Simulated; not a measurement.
# C2H7BFN: energies of removing a hydrogen, by script

Wanted for C2H7BFN: energies of removing a hydrogen.

Program: an electronic-structure code, driven from Python. Level of theory: r2SCAN0/def2-SVP. These are calculated values, not measurements.

**1. The system**

Bond lengths: C1–C2 1.478 Å, C2–F3 1.358 Å, C2–B4 1.609 Å, B4–N5 1.509 Å, C1–H6 1.174 Å, C1–H7 1.122 Å, C1–H8 1.058 Å, C2–H9 1.099 Å, B4–H10 1.214 Å, N5–H11 1.029 Å, N5–H12 1.015 Å. Angles (14 of 18 angles, heavy atoms first): C1–C2–F3 108.3°, C1–C2–B4 112.4°, F3–C2–B4 108.1°, C2–B4–N5 121.5°, C1–C2–H9 111.2°, F3–C2–H9 106.7°, B4–C2–H9 110.0°, C2–C1–H6 109.4°, C2–C1–H7 110.6°, C2–C1–H8 113.8°, C2–B4–H10 116.3°, N5–B4–H10 121.6°, B4–N5–H11 105.5°, B4–N5–H12 108.3°.

Input file c2h7bfn.xyz:

```xyz
12

C    -1.23100    0.59600    0.77480
C     0.20910    0.65340    0.44790
F     0.89360    0.92650    1.58850
B     0.76000   -0.73700   -0.14420
N     1.29050   -0.83780   -1.55340
H    -1.58370    1.64560    1.16510
H    -1.84200    0.44440   -0.15440
H    -1.47330   -0.11950    1.51610
H     0.42540    1.47140   -0.25290
H     0.57910   -1.72350    0.54040
H     1.48900   -1.83600   -1.70230
H     0.56050   -0.53860   -2.19150
```

**2. Script**

File c2h7bfn_bde.py:

```python
"""Cost of removing each kind of hydrogen from C2H7BFN, fragments frozen."""

import dft as az


def total_energy(molecule, charge=0, unpaired=0):
    calc = molecule.calculation().basis(gaussian="def2-SVP").functional("r2scan0").accuracy("high")
    if charge:
        calc = calc.charge(charge)
    if unpaired:
        calc = calc.spin("collinear", total=unpaired)
    report = calc.run(threads=1).report
    if report["published_state_doubts"]:
        print("  doubts:", report["published_state_doubts"])
    return report["free_energy_ev"]

def without(molecule, index):
    rest = az.Crystal.molecule()
    for i, site in enumerate(molecule.cartesian_sites):
        if i != index:
            rest = rest.atom(site.symbol, site.position_ang)
    return rest

c2h7bfn = az.Crystal.molecule_from_extxyz("c2h7bfn.xyz")

whole = total_energy(c2h7bfn, 0)
hydrogen = total_energy(az.Crystal.molecule().atom("H", (0, 0, 0)), 0, 1)
print(f"E(molecule) = {whole:.5f} eV, E(H) = {hydrogen:.5f} eV")
for index in [7, 8, 9]:
    radical = total_energy(without(c2h7bfn, index), 0, 1)
    print(f"H{index}: homolysis {(radical + hydrogen - whole):.3f} eV")
    anion = total_energy(without(c2h7bfn, index), -1)
    print(f"H{index}: loss of a proton {(anion - whole):.3f} eV")
```

**3. Launch**

On the command line:

```console
$ python c2h7bfn_bde.py
```

What it wrote:

```text
E(molecule) = -7061.50641 eV, E(H) = -13.58464 eV
H7: homolysis 4.889 eV
H7: loss of a proton 18.711 eV
H8: homolysis 4.392 eV
H8: loss of a proton 18.759 eV
H9: homolysis 4.486 eV
H9: loss of a proton 18.860 eV
```

Wall time 2.6 min (1 thread of Arm Neoverse V2, shared host); peak memory 0.72 GiB.

**4. What the script built**

Run 8 starts from these 11 atoms:

```xyz
11

C    -1.231    0.596    0.775
C     0.209    0.653    0.448
F     0.894    0.926    1.589
B     0.760   -0.737   -0.144
N     1.290   -0.838   -1.553
H    -1.584    1.646    1.165
H    -1.842    0.444   -0.154
H    -1.473   -0.119    1.516
H     0.425    1.471   -0.253
H     1.489   -1.836   -1.702
H     0.560   -0.539   -2.192
```

Lines on the test bed's own set-up are left out of the output.

**5. The runs side by side**

The 8 runs, in the order started:

| run | system | unpaired or total moment | energy (eV) | <S²> | SCF cycles | CPU time (s) |
| --- | --- | --- | --- | --- | --- | --- |
| 1 | C2H7BFN | not set | -7061.5064 | 0.00 | 23 | 15 |
| 2 | H | 1 | -13.5846 | 0.75 | 8 | 0.31 |
| 3 | C2H6BFN | 1 | -7043.0333 | 0.75 | 30 | 24 |
| 4 | C2H6BFN, charge -1 | not set | -7042.7959 | 0.00 | 33 | 20 |
| 5 | C2H6BFN | 1 | -7043.5299 | 0.75 | 31 | 28 |
| 6 | C2H6BFN, charge -1 | not set | -7042.7470 | 0.00 | 30 | 19 |
| 7 | C2H6BFN | 1 | -7043.4354 | 0.75 | 31 | 30 |
| 8 | C2H6BFN, charge -1 | not set | -7042.6465 | 0.00 | 27 | 17 |

Totals carry meaning only in balanced differences at one level of theory.

**6. Outcome**

| quantity | value |
| --- | --- |
| weakest bond to hydrogen among those tried (homolysis) | H8 (counted from 0), 4.392 eV |
| easiest loss of a proton among those tried | H7, 18.711 eV |
| runs compared | 8 |

In words: Atoms are numbered as in the script, from 0. The fragments aren't relaxed and zero-point energy is left out, so these aren't bond dissociation enthalpies. Losing a bare proton in the gas phase costs far more than homolysis, as charges must be parted. The dearest, run 7, took some 100 times as long as run 2. What to keep in mind:
- The geometry is a force-field or estimated start, not a minimum of this method, and the basis set is short of its limit. All parts are taken at fixed geometry, without zero-point energy.
- Anions want diffuse functions, which this basis lacks.
